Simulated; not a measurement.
# C3H11FSi2: molecular dynamics

The plan is to follow the molecule's vibrations and see whether its bonds hold. The start is relaxed first. Runs: 120 steps of 3 fs at constant energy, with velocities drawn for 50 K; 250 steps of 0.5 fs under a Langevin thermostat at 400 K. SMILES of the start: C[SiH](F)CC[SiH3].

Program: an electronic-structure code. Level of theory: RKS PBE/STO-3G. These are calculated values, not measurements.

## Step 1: The system as given

Bond lengths (14 of 16 bonds, heavy atoms first): C1–Si2 1.825 Å, Si2–F3 1.598 Å, Si2–C4 1.961 Å, C4–C5 1.510 Å, C5–Si6 1.904 Å, C1–H7 1.101 Å, C1–H8 1.157 Å, C1–H9 1.013 Å, Si2–H10 1.495 Å, C4–H11 1.103 Å, C4–H12 1.063 Å, C5–H13 1.047 Å, C5–H14 1.073 Å, Si6–H15 1.483 Å. Angles (14 of 30 angles, heavy atoms first): C1–Si2–F3 106.6°, C1–Si2–C4 110.8°, F3–Si2–C4 108.3°, Si2–C4–C5 115.2°, C4–C5–Si6 118.0°, C1–Si2–H10 113.4°, F3–Si2–H10 107.8°, C4–Si2–H10 109.7°, Si2–C1–H7 110.4°, Si2–C1–H8 109.7°, Si2–C1–H9 113.6°, Si2–C4–H11 103.5°, Si2–C4–H12 104.2°, C5–C4–H11 113.7°.

As a file:

```xyz
17

C    -1.4899   -1.4064   -1.3400
Si   -0.9866   -1.1860    0.4006
F    -1.1558   -2.6088    1.1080
C     0.8984   -0.6577    0.5195
C     1.2495    0.6337   -0.1806
Si    0.7299    2.2694    0.6445
H    -2.5475   -1.7080   -1.3984
H    -1.4439   -0.3903   -1.8914
H    -0.9132   -2.0656   -1.8495
H    -1.8323   -0.2026    1.1440
H     1.0930   -0.6412    1.6049
H     1.4260   -1.4747    0.0908
H     2.2951    0.6804   -0.2182
H     0.8790    0.6589   -1.1873
H    -0.7493    2.3604    0.6035
H     1.1885    2.3128    2.0772
H     1.3398    3.4253   -0.0875
```

## Step 2: Relaxing the start

input.yaml

```yaml
crystal:
  periodic: [false, false, false]
  atoms:
    - { symbol: C, position_ang: [-1.4899, -1.4064, -1.34] }
    - { symbol: Si, position_ang: [-0.9866, -1.186, 0.4006] }
    - { symbol: F, position_ang: [-1.1558, -2.6088, 1.108] }
    - { symbol: C, position_ang: [0.8984, -0.6577, 0.5195] }
    - { symbol: C, position_ang: [1.2495, 0.6337, -0.1806] }
    - { symbol: Si, position_ang: [0.7299, 2.2694, 0.6445] }
    - { symbol: H, position_ang: [-2.5475, -1.708, -1.3984] }
    - { symbol: H, position_ang: [-1.4439, -0.3903, -1.8914] }
    - { symbol: H, position_ang: [-0.9132, -2.0656, -1.8495] }
    - { symbol: H, position_ang: [-1.8323, -0.2026, 1.144] }
    - { symbol: H, position_ang: [1.093, -0.6412, 1.6049] }
    - { symbol: H, position_ang: [1.426, -1.4747, 0.0908] }
    - { symbol: H, position_ang: [2.2951, 0.6804, -0.2182] }
    - { symbol: H, position_ang: [0.879, 0.6589, -1.1873] }
    - { symbol: H, position_ang: [-0.7493, 2.3604, 0.6035] }
    - { symbol: H, position_ang: [1.1885, 2.3128, 2.0772] }
    - { symbol: H, position_ang: [1.3398, 3.4253, -0.0875] }
basis:
  gaussian: { orbitals: STO-3G }
hamiltonian:
  xc: pbe
relax:
  f_tol: 0.02
  max_steps: 40
scf:
  lower_state_search: "off"
```

Command:

```bash
$ dft run input.yaml --threads 1 --pin off --max-ram 2048MiB --backend cpu --events-out ev --progress --plain --runs-dir out
```

Output:

```text
Warning: RAYON_NUM_THREADS=1 ignored (pool sized by the plan → 1); use --threads N
The last accepted step is kept in <dir> (removed where the run ends without a failure and the disk answers)
Engine: dft, aarch64-unknown-linux-gnu
Functional definition: PBE
  parameter kappa = 0.804
  parameter beta = 0.06672455060314922
  exchange = pbe_x(kappa = kappa, mu = beta*pi^2/3)
  correlation = pbe_c(beta = beta)
these checks for a lower state are left out or cut short: stability, starts, cluster_reference, orbital_swaps, neighbouring_geometries, increment
697 factors; integrals over basis functions are off by at most 1.4e-5 eV
mean field evaluation 1: about -21484.1859 eV, gradient 2.7e1 eV
mean field evaluation 2: about -21483.5148 eV, gradient 3.1e1 eV
mean field evaluation 4: about -21486.6546 eV, gradient 1.2e0 eV
mean field evaluation 8: about -21486.5261 eV, gradient 4.6e-2 eV
mean field -21486.52614822 eV, -789.6152718566 hartree, gradient 8.2e-6 eV, S^2 0.000000; 0 other end points of the search recorded, 0 dependent functions left out
the calculation of the forces begins
reference -21486.52617569 eV, -789.6152728660 hartree; 33, 33 occupied and 16, 16 virtual orbitals, 697 factors
relax step   1: F+E_penalty+E_count = -21486.52614822 eV  Δ(F+E_penalty+E_count) = +0.000e0 eV  max|allowed force component| = 4.937e0 eV/Å  Δτ_max = 0.0000 Å  (13 SCF iters, accepted)
these checks for a lower state are left out or cut short: stability, starts, cluster_reference, orbital_swaps, neighbouring_geometries, increment
697 factors; integrals over basis functions are off by at most 1.6e-5 eV
mean field evaluation 16: about -21487.2673 eV, gradient 4.2e0 eV
mean field -21487.19664234 eV, -789.6399120609 hartree, gradient 1.1e-6 eV, S^2 0.000000; 0 other end points of the search recorded, 0 dependent functions left out
the calculation of the forces begins
reference -21487.19666976 eV, -789.6399130687 hartree; 33, 33 occupied and 16, 16 virtual orbitals, 697 factors
relax step   2: F+E_penalty+E_count = -21487.19664234 eV  Δ(F+E_penalty+E_count) = -6.705e-1 eV  max|allowed force component| = 1.221e0 eV/Å  Δτ_max = 0.1044 Å  (18 SCF iters, accepted)
these checks for a lower state are left out or cut short: stability, starts, cluster_reference, orbital_swaps, neighbouring_geometries, increment
697 factors; integrals over basis functions are off by at most 1.9e-5 eV
mean field -21487.24666182 eV, -789.6417502429 hartree, gradient 2.7e-6 eV, S^2 0.000000; 0 other end points of the search recorded, 0 dependent functions left out
the calculation of the forces begins
reference -21487.24668923 eV, -789.6417512502 hartree; 33, 33 occupied and 16, 16 virtual orbitals, 697 factors
relax step   3: F+E_penalty+E_count = -21487.24666182 eV  Δ(F+E_penalty+E_count) = -5.002e-2 eV  max|allowed force component| = 3.093e-1 eV/Å  Δτ_max = 0.0455 Å  (17 SCF iters, accepted)
these checks for a lower state are left out or cut short: stability, starts, cluster_reference, orbital_swaps, neighbouring_geometries, increment
697 factors; integrals over basis functions are off by at most 1.9e-5 eV
mean field evaluation 32: about -21487.2525 eV, gradient 1.7e-1 eV
mean field -21487.25265066 eV, -789.6419703289 hartree, gradient 2.7e-6 eV, S^2 0.000000; 0 other end points of the search recorded, 0 dependent functions left out
the calculation of the forces begins
reference -21487.25267807 eV, -789.6419713359 hartree; 33, 33 occupied and 16, 16 virtual orbitals, 697 factors
relax step   4: F+E_penalty+E_count = -21487.25265066 eV  Δ(F+E_penalty+E_count) = -5.989e-3 eV  max|allowed force component| = 6.056e-2 eV/Å  Δτ_max = 0.0172 Å  (18 SCF iters, accepted)
these checks for a lower state are left out or cut short: stability, starts, cluster_reference, orbital_swaps, neighbouring_geometries, increment
697 factors; integrals over basis functions are off by at most 2.0e-5 eV
mean field -21487.25357704 eV, -789.6420043725 hartree, gradient 2.7e-6 eV, S^2 0.000000; 0 other end points of the search recorded, 0 dependent functions left out
the calculation of the forces begins
reference -21487.25360448 eV, -789.6420053810 hartree; 33, 33 occupied and 16, 16 virtual orbitals, 697 factors
relax step   5: F+E_penalty+E_count = -21487.25357704 eV  Δ(F+E_penalty+E_count) = -9.264e-4 eV  max|allowed force component| = 1.362e-2 eV/Å  Δτ_max = 0.0472 Å  (17 SCF iters, accepted)
these checks for a lower state are left out or cut short: stability, starts, cluster_reference, orbital_swaps, neighbouring_geometries, increment
697 factors; integrals over basis functions are off by at most 2.0e-5 eV
mean field -21487.25432364 eV, -789.6420318098 hartree, gradient 2.6e-6 eV, S^2 0.000000; 0 other end points of the search recorded, 0 dependent functions left out
the calculation of the forces begins
reference -21487.25435117 eV, -789.6420328212 hartree; 33, 33 occupied and 16, 16 virtual orbitals, 697 factors
relax step   6: F+E_penalty+E_count = -21487.25432364 eV  Δ(F+E_penalty+E_count) = -7.466e-4 eV  max|allowed force component| = 4.568e-2 eV/Å  Δτ_max = 0.0722 Å  (15 SCF iters, accepted)
these checks for a lower state are left out or cut short: stability, starts, cluster_reference, orbital_swaps, neighbouring_geometries, increment
697 factors; integrals over basis functions are off by at most 2.6e-5 eV
mean field -21487.25479612 eV, -789.6420491730 hartree, gradient 2.8e-6 eV, S^2 0.000000; 0 other end points of the search recorded, 0 dependent functions left out
the calculation of the forces begins
reference -21487.25482371 eV, -789.6420501868 hartree; 33, 33 occupied and 16, 16 virtual orbitals, 697 factors
relax step   7: F+E_penalty+E_count = -21487.25479612 eV  Δ(F+E_penalty+E_count) = -4.725e-4 eV  max|allowed force component| = 5.671e-2 eV/Å  Δτ_max = 0.0633 Å  (16 SCF iters, accepted)
these checks for a lower state are left out or cut short: stability, starts, cluster_reference, orbital_swaps, neighbouring_geometries, increment
697 factors; integrals over basis functions are off by at most 3.2e-5 eV
mean field evaluation 64: about -21487.2551 eV, gradient 2.8e-6 eV
mean field -21487.25514921 eV, -789.6420621490 hartree, gradient 2.8e-6 eV, S^2 0.000000; 0 other end points of the search recorded, 0 dependent functions left out
the calculation of the forces begins
reference -21487.25517683 eV, -789.6420631638 hartree; 33, 33 occupied and 16, 16 virtual orbitals, 697 factors
relax step   8: F+E_penalty+E_count = -21487.25514921 eV  Δ(F+E_penalty+E_count) = -3.531e-4 eV  max|allowed force component| = 5.538e-2 eV/Å  Δτ_max = 0.0387 Å  (17 SCF iters, accepted)
these checks for a lower state are left out or cut short: stability, starts, cluster_reference, orbital_swaps, neighbouring_geometries, increment
698 factors; integrals over basis functions are off by at most 1.9e-5 eV
mean field -21487.25543922 eV, -789.6420728065 hartree, gradient 2.8e-6 eV, S^2 0.000000; 0 other end points of the search recorded, 0 dependent functions left out
the calculation of the forces begins
reference -21487.25546686 eV, -789.6420738223 hartree; 33, 33 occupied and 16, 16 virtual orbitals, 698 factors
relax step   9: F+E_penalty+E_count = -21487.25543922 eV  Δ(F+E_penalty+E_count) = -2.900e-4 eV  max|allowed force component| = 3.193e-2 eV/Å  Δτ_max = 0.0419 Å  (17 SCF iters, accepted)
these checks for a lower state are left out or cut short: stability, starts, cluster_reference, orbital_swaps, neighbouring_geometries, increment
698 factors; integrals over basis functions are off by at most 2.0e-5 eV
mean field -21487.25561989 eV, -789.6420794459 hartree, gradient 2.8e-6 eV, S^2 0.000000; 0 other end points of the search recorded, 0 dependent functions left out
the calculation of the forces begins
reference -21487.25564753 eV, -789.6420804617 hartree; 33, 33 occupied and 16, 16 virtual orbitals, 698 factors
relax step  10: F+E_penalty+E_count = -21487.25561989 eV  Δ(F+E_penalty+E_count) = -1.807e-4 eV  max|allowed force component| = 1.763e-2 eV/Å  Δτ_max = 0.0422 Å  (17 SCF iters, accepted)
these checks for a lower state are left out or cut short: stability, starts, cluster_reference, orbital_swaps, neighbouring_geometries, increment
698 factors; integrals over basis functions are off by at most 2.0e-5 eV
mean field -21487.25575630 eV, -789.6420844591 hartree, gradient 2.9e-6 eV, S^2 0.000000; 0 other end points of the search recorded, 0 dependent functions left out
the calculation of the forces begins
reference -21487.25578392 eV, -789.6420854740 hartree; 33, 33 occupied and 16, 16 virtual orbitals, 698 factors
relax step  11: F+E_penalty+E_count = -21487.25575630 eV  Δ(F+E_penalty+E_count) = -1.364e-4 eV  max|allowed force component| = 1.133e-2 eV/Å  Δτ_max = 0.0290 Å  (17 SCF iters, accepted)
these checks for a lower state are left out or cut short: stability, starts, cluster_reference, orbital_swaps, neighbouring_geometries, increment
698 factors; integrals over basis functions are off by at most 2.1e-5 eV
mean field -21487.25584438 eV, -789.6420876960 hartree, gradient 2.9e-6 eV, S^2 0.000000; 0 other end points of the search recorded, 0 dependent functions left out
the calculation of the forces begins
reference -21487.25587196 eV, -789.6420887093 hartree; 33, 33 occupied and 16, 16 virtual orbitals, 698 factors
relax step  12: F+E_penalty+E_count = -21487.25584438 eV  Δ(F+E_penalty+E_count) = -8.808e-5 eV  max|allowed force component| = 1.607e-2 eV/Å  Δτ_max = 0.0278 Å  (17 SCF iters, accepted)
Total energy: -21487.25587196 eV, -789.6420887093 hartree
Atom 0 at    -1.537817    -1.180322    -1.290859 Å, force     0.003648     0.003615     0.000398 eV/Å
Atom 1 at    -0.914701    -1.198671     0.492194 Å, force    -0.004219    -0.016065    -0.004084 eV/Å
Atom 2 at    -1.113174    -2.708973     1.140327 Å, force     0.001358     0.015089    -0.006554 eV/Å
Atom 3 at     0.927690    -0.728907     0.573145 Å, force     0.000543     0.004924     0.006488 eV/Å
Atom 4 at     1.321388     0.584576    -0.181413 Å, force    -0.003096     0.001212    -0.005486 eV/Å
Atom 5 at     0.591731     2.183053     0.525307 Å, force     0.005436    -0.004616     0.001448 eV/Å
Atom 6 at    -2.584943    -1.520806    -1.352513 Å, force    -0.000583     0.000245    -0.001407 eV/Å
Atom 7 at    -1.496398    -0.158812    -1.704854 Å, force    -0.001152    -0.007910     0.002822 eV/Å
Atom 8 at    -0.933932    -1.831847    -1.944170 Å, force    -0.003221     0.005241     0.006334 eV/Å
Atom 9 at    -1.700725    -0.242866     1.278625 Å, force     0.002958    -0.002504    -0.002811 eV/Å
Atom 10 at     1.231225    -0.643023     1.635026 Å, force     0.001032     0.000246    -0.001133 eV/Å
Atom 11 at     1.521614    -1.565263     0.153154 Å, force    -0.002343     0.001452     0.000232 eV/Å
Atom 12 at     2.425617     0.677085    -0.169746 Å, force     0.000466     0.001122     0.001041 eV/Å
Atom 13 at     1.036343     0.496250    -1.247965 Å, force     0.001729    -0.000979     0.001299 eV/Å
Atom 14 at    -0.835483     2.266959     0.256832 Å, force    -0.005323    -0.002857     0.001214 eV/Å
Atom 15 at     0.800166     2.239487     1.963942 Å, force    -0.000285     0.001228     0.004991 eV/Å
Atom 16 at     1.242099     3.331681    -0.086931 Å, force     0.003051     0.000556    -0.004791 eV/Å
Dipole moment:     0.051855     0.057079    -0.080073 e Å
Checks for a lower state left out: stability, starts, cluster_reference, orbital_swaps, neighbouring_geometries, increment
```

It took 40 s on 1 thread of an Arm CPU, shared host; peak memory 0.12 GiB.

The steps of the relaxation:

```csv
step,energy from step 1 (eV),largest force component (eV/Å)
1,0.0000,4.9369
2,-0.6705,1.2205
3,-0.7205,0.3093
4,-0.7265,0.0606
5,-0.7274,0.0136
6,-0.7282,0.0457
7,-0.7286,0.0567
8,-0.7290,0.0554
9,-0.7293,0.0319
10,-0.7295,0.0176
11,-0.7296,0.0113
12,-0.7297,0.0161
```

Step 1 is the start.

After: Bond lengths (14 of 16 bonds, heavy atoms first): C1–Si2 1.889 Å, Si2–F3 1.655 Å, Si2–C4 1.903 Å, C4–C5 1.565 Å, C5–Si6 1.894 Å, C1–H7 1.103 Å, C1–H8 1.103 Å, C1–H9 1.103 Å, Si2–H10 1.466 Å, C4–H11 1.108 Å, C4–H12 1.108 Å, C5–H13 1.108 Å, C5–H14 1.108 Å, Si6–H15 1.455 Å. Angles (14 of 30 angles, heavy atoms first): C1–Si2–F3 109.8°, C1–Si2–C4 110.9°, F3–Si2–C4 108.9°, Si2–C4–C5 115.5°, C4–C5–Si6 115.6°, C1–Si2–H10 108.9°, F3–Si2–H10 108.7°, C4–Si2–H10 109.6°, Si2–C1–H7 111.3°, Si2–C1–H8 110.5°, Si2–C1–H9 111.9°, Si2–C4–H11 109.0°, Si2–C4–H12 108.4°, C5–C4–H11 109.2°.

## Step 3: Run 1

120 steps of 3 fs at constant energy, with velocities drawn for 50 K, from the relaxed start.

input.yaml

```yaml
crystal:
  periodic: [false, false, false]
  atoms:
    - { symbol: C, position_ang: [-1.537817, -1.180322, -1.290859] }
    - { symbol: Si, position_ang: [-0.914701, -1.198671, 0.492194] }
    - { symbol: F, position_ang: [-1.113174, -2.708973, 1.140327] }
    - { symbol: C, position_ang: [0.92769, -0.728907, 0.573145] }
    - { symbol: C, position_ang: [1.321388, 0.584576, -0.181413] }
    - { symbol: Si, position_ang: [0.591731, 2.183053, 0.525307] }
    - { symbol: H, position_ang: [-2.584943, -1.520806, -1.352513] }
    - { symbol: H, position_ang: [-1.496398, -0.158812, -1.704854] }
    - { symbol: H, position_ang: [-0.933932, -1.831847, -1.94417] }
    - { symbol: H, position_ang: [-1.700725, -0.242866, 1.278625] }
    - { symbol: H, position_ang: [1.231225, -0.643023, 1.635026] }
    - { symbol: H, position_ang: [1.521614, -1.565263, 0.153154] }
    - { symbol: H, position_ang: [2.425617, 0.677085, -0.169746] }
    - { symbol: H, position_ang: [1.036343, 0.49625, -1.247965] }
    - { symbol: H, position_ang: [-0.835483, 2.266959, 0.256832] }
    - { symbol: H, position_ang: [0.800166, 2.239487, 1.963942] }
    - { symbol: H, position_ang: [1.242099, 3.331681, -0.086931] }
basis:
  gaussian: { orbitals: STO-3G }
hamiltonian:
  xc: pbe
md:
  timestep: 3.0
  n_steps: 120
  ensemble: nve
  temperature: 50.0
  initial_velocities: maxwell_boltzmann
  seed: 388519
scf:
  lower_state_search: "off"
```

Command:

```bash
$ dft run input.yaml --threads 1 --pin off --max-ram 2048MiB --backend cpu --events-out ev --progress --plain --runs-dir out
```

Output, cut to the lines that bear on the results:

```text
Warning: RAYON_NUM_THREADS=1 ignored (pool sized by the plan → 1); use --threads N
[...]
[... 1 set-up line as earlier in the session ...]
[...]
690 factors; integrals over basis functions are off by at most 1.4e-5 eV
[...]
mean field -21487.25580670 eV, -789.6420863113 hartree, gradient 1.6e-6 eV, S^2 0.000000; 0 other end points of the search recorded, 0 dependent functions left out
[...]
reference -21487.25583461 eV, -789.6420873369 hartree; 33, 33 occupied and 16, 16 virtual orbitals, 690 factors
md step     0: t =     0.00 fs  T =    50.0 K  F+E_penalty+E_count = -21487.25580670 eV  E_kin = 0.096945 eV  conserved = -21487.15886170 eV  (15 SCF iters)
[...]
md step    14: t =    42.00 fs  T =    22.2 K  F+E_penalty+E_count = -21487.13168329 eV  E_kin = 0.042983 eV  conserved = -21487.08869990 eV  (17 SCF iters)
[...]
md step    28: t =    84.00 fs  T =    24.3 K  F+E_penalty+E_count = -21487.12075635 eV  E_kin = 0.047096 eV  conserved = -21487.07366051 eV  (17 SCF iters)
[...]
md step    42: t =   126.00 fs  T =    21.9 K  F+E_penalty+E_count = -21487.14861395 eV  E_kin = 0.042461 eV  conserved = -21487.10615249 eV  (18 SCF iters)
[...]
md step    56: t =   168.00 fs  T =    30.0 K  F+E_penalty+E_count = -21487.16250356 eV  E_kin = 0.058205 eV  conserved = -21487.10429847 eV  (17 SCF iters)
md step    57: t =   171.00 fs  T =    25.9 K  F+E_penalty+E_count = -21487.16587560 eV  E_kin = 0.050288 eV  conserved = -21487.11558774 eV  (17 SCF iters)
md step    58: t =   174.00 fs  T =    24.3 K  F+E_penalty+E_count = -21487.12111168 eV  E_kin = 0.047090 eV  conserved = -21487.07402152 eV  (17 SCF iters)
```

## Step 4: More of the same log: dynamics from the start

Output, continued, cut to the lines that bear on the results:

```text
md step    59: t =   177.00 fs  T =    26.8 K  F+E_penalty+E_count = -21487.13317435 eV  E_kin = 0.052053 eV  conserved = -21487.08112182 eV  (18 SCF iters)
[...]
md step    74: t =   222.00 fs  T =    19.1 K  F+E_penalty+E_count = -21487.04941962 eV  E_kin = 0.037111 eV  conserved = -21487.01230877 eV  (16 SCF iters)
[...]
md step    89: t =   267.00 fs  T =    24.7 K  F+E_penalty+E_count = -21487.12400196 eV  E_kin = 0.047845 eV  conserved = -21487.07615706 eV  (18 SCF iters)
[...]
md step   104: t =   312.00 fs  T =    29.9 K  F+E_penalty+E_count = -21487.13771515 eV  E_kin = 0.058067 eV  conserved = -21487.07964796 eV  (17 SCF iters)
[...]
md step   119: t =   357.00 fs  T =    19.8 K  F+E_penalty+E_count = -21487.08361220 eV  E_kin = 0.038464 eV  conserved = -21487.04514845 eV  (17 SCF iters)
[...]
Atom 9 at    -1.758011    -0.250062     1.250912 Å, force     0.010490     0.046540    -0.029489 eV/Å
Atom 10 at     1.226273    -0.701633     1.670748 Å, force    -0.288990     0.223742    -0.929966 eV/Å
Atom 11 at     1.488966    -1.560358     0.126940 Å, force    -0.284830     0.286374     0.228399 eV/Å
Atom 12 at     2.455535     0.700740    -0.111496 Å, force    -0.071473    -0.172305    -0.121245 eV/Å
Atom 13 at     1.077214     0.502898    -1.246042 Å, force     0.212760     0.025204     0.351993 eV/Å
Atom 14 at    -0.837963     2.085820     0.444798 Å, force    -0.490622     0.062320    -0.062557 eV/Å
Atom 15 at     0.943728     2.291815     1.913283 Å, force     0.198922     0.079416     0.738626 eV/Å
Atom 16 at     1.058663     3.358750    -0.181761 Å, force    -0.133167    -0.403813     0.186271 eV/Å
Dipole moment:     0.043591     0.062202    -0.089508 e Å
Checks for a lower state left out: stability, starts, cluster_reference, orbital_swaps, neighbouring_geometries, increment
```

Wall time 6.3 min (1 thread of an Arm CPU, shared host); peak memory 0.09 GiB.

## Step 5: What the atoms did

One step in 5; energies are changes from step 0:

```csv
time (fs),T (K),potential energy change (meV/atom),total energy change (meV/atom)
0.0,50,0.0,0.00
15.0,25,7.5,4.65
30.0,24,5.9,2.96
45.0,30,4.2,1.96
60.0,22,7.1,3.94
75.0,25,7.2,4.36
90.0,31,5.3,3.18
105.0,26,6.0,3.16
120.0,25,6.5,3.64
135.0,33,4.7,2.75
150.0,30,5.2,2.93
165.0,29,8.7,6.26
180.0,26,6.8,4.05
195.0,32,4.3,2.23
210.0,18,8.7,5.05
225.0,31,5.0,2.88
240.0,25,6.9,4.06
255.0,23,10.8,7.71
270.0,27,5.2,2.65
285.0,32,5.7,3.65
300.0,36,5.6,3.98
315.0,23,8.8,5.71
330.0,27,6.0,3.32
345.0,25,8.1,5.23
360.0,20,7.3,3.88
```

time (fs), T (K) and a bar:
```
      0.0         50 ##############################
     15.0         25 #####
     30.0         24 ####
     48.0         24 ####
     63.0         21 #
     78.0         33 #############
     93.0         26 ######
    111.0         27 #######
    126.0         22 ##
    141.0         22 ##
    156.0         25 #####
    171.0         26 ######
    189.0         22 ##
    204.0         26 ######
    219.0         24 ####
    234.0         29 #########
    249.0         22 ##
    267.0         25 #####
    282.0         30 ##########
    297.0         28 ########
    312.0         30 ##########
    330.0         27 ######
    345.0         25 #####
    360.0         20
```

[end of part 1 of 2]
